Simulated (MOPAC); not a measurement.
**CH8SSi2 (SMILES [SiH3]C([SiH3])S): levels of theory compared**

Wanted: a comparison of 4 runs (AM1, PM6, PM6-D3H4, PM7) of CH8SSi2. 

Program for the calculation: MOPAC 23.2.5.

6 further runs of the same task are left out: 1 that didn't finish, 5 set aside as unsound or not needed.

### 1 Starting point

CH8SSi2: 12 atoms, total charge 0, spin state singlet. As SMILES, `[SiH3]C([SiH3])S`. The coordinates come from a GFN2-xTB relaxation. This is one conformer, not always the lowest.

Bond lengths: Si1–C2 1.905 Å, C2–Si3 1.905 Å, C2–S4 1.842 Å, Si1–H5 1.462 Å, Si1–H6 1.465 Å, Si1–H7 1.460 Å, C2–H8 1.091 Å, Si3–H9 1.461 Å, Si3–H10 1.465 Å, Si3–H11 1.462 Å, S4–H12 1.332 Å. Some angles: Si1–C2–Si3 119.0°, Si1–C2–S4 107.9°, Si3–C2–S4 107.9°, Si1–C2–H8 109.0°, Si3–C2–H8 109.0°, S4–C2–H8 102.7°, C2–Si1–H5 108.2°, C2–Si1–H6 107.6°, C2–Si1–H7 108.7°, C2–Si3–H9 108.7°.

### 2 Energy and forces at AM1 (run 1)

Input file calc.mop:

```
AM1 DISP GRADIENTS BONDS 1SCF AUX(PRECISION=6) THREADS=1
gradient of CH8SSi2

Si -0.803990 1 1.474010 1 0.279190 1
C -0.211820 1 -0.106280 1 -0.604680 1
Si 1.454800 1 -0.879190 1 -0.100040 1
S -1.516600 1 -1.390540 1 -0.404060 1
H 0.174030 1 2.531780 1 0.028990 1
H -0.891730 1 1.175090 1 1.710570 1
H -2.120900 1 1.833760 1 -0.239210 1
H -0.210580 1 0.068310 1 -1.681470 1
H 1.657350 1 -2.100440 1 -0.875380 1
H 1.381810 1 -1.196430 1 1.328130 1
H 2.509700 1 0.099160 1 -0.361270 1
H -1.422070 1 -1.509210 1 0.919230 1
```

Started as:

```
$ mopac calc.mop
```

calc.out:

```text
MOPAC v23.2.5
AM1 CALCULATION RESULTS
[...]
           Empirical Formula: C H8 Si2 S  =    12 atoms
      MOLECULAR POINT GROUP   :   Cs
[...]
     SCF FIELD WAS ACHIEVED
[...]
                              SUM =          1.37915 KCAL/MOL = FINAL HEAT OF FORMATION
          TOTAL ENERGY            =       -599.42827 EV
          ELECTRONIC ENERGY       =      -2100.05587 EV
          CORE-CORE REPULSION     =       1500.62760 EV
          COSMO AREA              =        153.63 SQUARE ANGSTROMS
          COSMO VOLUME            =        157.53 CUBIC ANGSTROMS
          GRADIENT NORM           =         66.55157          =       19.21179 PER ATOM
          IONIZATION POTENTIAL    =          8.827282 EV
          HOMO LUMO ENERGIES (EV) =         -8.827  0.410
          NO. OF FILLED LEVELS    =         13
          MOLECULAR WEIGHT        =        108.3052         POINT GROUP:  Cs
[...]
              NET ATOMIC CHARGES AND DIPOLE CONTRIBUTIONS
  ATOM NO.   TYPE          CHARGE      No. of ELECS.   s-Pop       p-Pop
    1         Si           0.759078        3.2409     0.85257     2.38835
    2          C          -0.685279        4.6853     1.31858     3.36670
    3         Si           0.759013        3.2410     0.85263     2.38836
    4          S          -0.041054        6.0411     1.88334     4.15772
    5          H          -0.165134        1.1651     1.16513
    6          H          -0.171000        1.1710     1.17100
    7          H          -0.150673        1.1507     1.15067
    8          H           0.143077        0.8569     0.85692
    9          H          -0.150563        1.1506     1.15056
   10          H          -0.170980        1.1710     1.17098
   11          H          -0.165170        1.1652     1.16517
   12          H           0.038686        0.9613     0.96131
 DIPOLE           X         Y         Z       TOTAL
 POINT-CHG.     0.765     0.682     0.313     1.071
 HYBRID         0.337     0.261     0.409     0.591
 SUM            1.102     0.943     0.721     1.620
[...]
 * JOB ENDED NORMALLY *
[...]
```

Run time: 0.04 s. Hardware: 1 thread of Arm Neoverse N1, shared host.

### 3 Energy and gradient at PM6 (run 2)

Input file calc.mop:

```
PM6 1SCF BONDS GRADIENTS DISP AUX(PRECISION=6) THREADS=1
CH8SSi2, PM6

Si    -0.803990 1     1.474010 1     0.279190 1
C     -0.211820 1    -0.106280 1    -0.604680 1
Si     1.454800 1    -0.879190 1    -0.100040 1
S     -1.516600 1    -1.390540 1    -0.404060 1
H      0.174030 1     2.531780 1     0.028990 1
H     -0.891730 1     1.175090 1     1.710570 1
H     -2.120900 1     1.833760 1    -0.239210 1
H     -0.210580 1     0.068310 1    -1.681470 1
H      1.657350 1    -2.100440 1    -0.875380 1
H      1.381810 1    -1.196430 1     1.328130 1
H      2.509700 1     0.099160 1    -0.361270 1
H     -1.422070 1    -1.509210 1     0.919230 1
```

Started as:

```
$ mopac calc.mop
```

calc.out:

```text
MOPAC v23.2.5
PM6 CALCULATION RESULTS
[...]
           Empirical Formula: C H8 Si2 S  =    12 atoms
      MOLECULAR POINT GROUP   :   Cs
[...]
     SCF FIELD WAS ACHIEVED
[...]
                              SUM =         -8.35971 KCAL/MOL = FINAL HEAT OF FORMATION
          TOTAL ENERGY            =       -551.90450 EV
          ELECTRONIC ENERGY       =      -1955.31328 EV
          CORE-CORE REPULSION     =       1403.40878 EV
          COSMO AREA              =        153.63 SQUARE ANGSTROMS
          COSMO VOLUME            =        157.53 CUBIC ANGSTROMS
          GRADIENT NORM           =         66.14682          =       19.09494 PER ATOM
          IONIZATION POTENTIAL    =          8.599473 EV
          HOMO LUMO ENERGIES (EV) =         -8.599  0.125
          NO. OF FILLED LEVELS    =         13
          MOLECULAR WEIGHT        =        108.3052         POINT GROUP:  Cs
[...]
              NET ATOMIC CHARGES AND DIPOLE CONTRIBUTIONS
  ATOM NO.   TYPE          CHARGE      No. of ELECS.   s-Pop       p-Pop       d-Pop
    1         Si           0.263757        3.7362     1.20062     1.95083     0.58480
    2          C          -0.754687        4.7547     1.13572     3.61897
    3         Si           0.263790        3.7362     1.20071     1.95090     0.58460
    4          S          -0.150139        6.1501     1.91891     4.09253     0.13870
    5          H          -0.003653        1.0037     1.00365
    6          H          -0.008231        1.0082     1.00823
    7          H           0.003129        0.9969     0.99687
    8          H           0.220617        0.7794     0.77938
    9          H           0.003150        0.9969     0.99685
   10          H          -0.008191        1.0082     1.00819
   11          H          -0.003638        1.0036     1.00364
   12          H           0.174096        0.8259     0.82590
 DIPOLE           X         Y         Z       TOTAL
 POINT-CHG.     1.201     0.902     1.566     2.170
 HYBRID        -0.282    -0.089    -1.136     1.174
 SUM            0.920     0.813     0.430     1.301
[...]
 * JOB ENDED NORMALLY *
[...]
```

It took 0.04 s on 1 thread of Arm Neoverse N1, shared host.

Run 3 isn't shown in full; the table further down has it.

### 4 Energy and forces at PM7 (run 4)

Input file job.mop:

```
PM7 1SCF DISP GRADIENTS BONDS AUX(PRECISION=9) THREADS=1
CH8SSi2, PM7

Si -0.803990 1 1.474010 1 0.279190 1
C -0.211820 1 -0.106280 1 -0.604680 1
Si 1.454800 1 -0.879190 1 -0.100040 1
S -1.516600 1 -1.390540 1 -0.404060 1
H 0.174030 1 2.531780 1 0.028990 1
H -0.891730 1 1.175090 1 1.710570 1
H -2.120900 1 1.833760 1 -0.239210 1
H -0.210580 1 0.068310 1 -1.681470 1
H 1.657350 1 -2.100440 1 -0.875380 1
H 1.381810 1 -1.196430 1 1.328130 1
H 2.509700 1 0.099160 1 -0.361270 1
H -1.422070 1 -1.509210 1 0.919230 1
```

Started as:

```
$ mopac job.mop
```

job.out:

```text
MOPAC v23.2.5
PM7 CALCULATION RESULTS
[...]
           Empirical Formula: C H8 Si2 S  =    12 atoms
      MOLECULAR POINT GROUP   :   Cs
[...]
     SCF FIELD WAS ACHIEVED
[...]
                              SUM =          3.69836 KCAL/MOL = FINAL HEAT OF FORMATION
          TOTAL ENERGY            =       -609.97921 EV
          ELECTRONIC ENERGY       =      -2100.27948 EV
          CORE-CORE REPULSION     =       1490.30027 EV
          COSMO AREA              =        153.63 SQUARE ANGSTROMS
          COSMO VOLUME            =        157.53 CUBIC ANGSTROMS
          GRADIENT NORM           =         44.79283          =       12.93058 PER ATOM
          IONIZATION POTENTIAL    =          8.670761 EV
          HOMO LUMO ENERGIES (EV) =         -8.671 -0.219
          NO. OF FILLED LEVELS    =         13
          MOLECULAR WEIGHT        =        108.3052         POINT GROUP:  Cs
[...]
              NET ATOMIC CHARGES AND DIPOLE CONTRIBUTIONS
  ATOM NO.   TYPE          CHARGE      No. of ELECS.   s-Pop       p-Pop       d-Pop
    1         Si           0.064160        3.9358     0.90390     2.89107     0.14088
    2          C          -0.560073        4.5601     1.10434     3.45573
    3         Si           0.064237        3.9358     0.90396     2.89095     0.14085
    4          S          -0.130316        6.1303     1.88027     4.12064     0.12941
    5          H           0.037609        0.9624     0.96239
    6          H           0.030511        0.9695     0.96949
    7          H           0.041498        0.9585     0.95850
    8          H           0.193138        0.8069     0.80686
    9          H           0.041515        0.9585     0.95848
   10          H           0.030521        0.9695     0.96948
   11          H           0.037583        0.9624     0.96242
   12          H           0.149618        0.8504     0.85038
 DIPOLE           X         Y         Z       TOTAL
 POINT-CHG.     0.967     0.737     1.199     1.707
 HYBRID        -0.012     0.056    -0.421     0.425
 SUM            0.955     0.793     0.777     1.465
[...]
 * JOB ENDED NORMALLY *
[...]
```

It took 0.04 s on 1 thread of Arm Neoverse N1, shared host.

### 5 Overview of the runs

```tsv
run	level	heat of formation (kcal/mol)	dipole moment (D)	HOMO energy (eV)	LUMO energy (eV)	wall time
1	AM1	1.38	1.62	-8.83	0.41	0.04 s
2	PM6	-8.36	1.30	-8.60	0.12	0.04 s
3	PM6-D3H4	-8.89	1.30	-8.60	0.12	0.06 s
4	PM7	3.70	1.46	-8.67	-0.22	0.04 s
```

### 6 Outcome

```
                                        quantity         value
                             run 4: total energy  -22.41632 Eh
                            run 4: dipole moment        1.46 D
                              run 4: HOMO energy      -8.67 eV
                              run 4: LUMO energy      -0.22 eV
                            run 4: HOMO–LUMO gap       8.45 eV
                        run 4: dispersion energy  -1.61 kJ/mol
run 4: heat of formation at this unrelaxed shape  3.7 kcal/mol
                 run 4: largest force on an atom    1.148 eV/Å
```

What this shows: The dipole moment (its size) runs from 1.30 D (PM6) to 1.62 D (AM1). The HOMO–LUMO gap runs from 8.45 eV (PM7) to 9.24 eV (AM1). Force-field and semi-empirical energies have zeros of their own, so their totals don't compare. All runs together took 0.18 s, the longest 0.06 s.
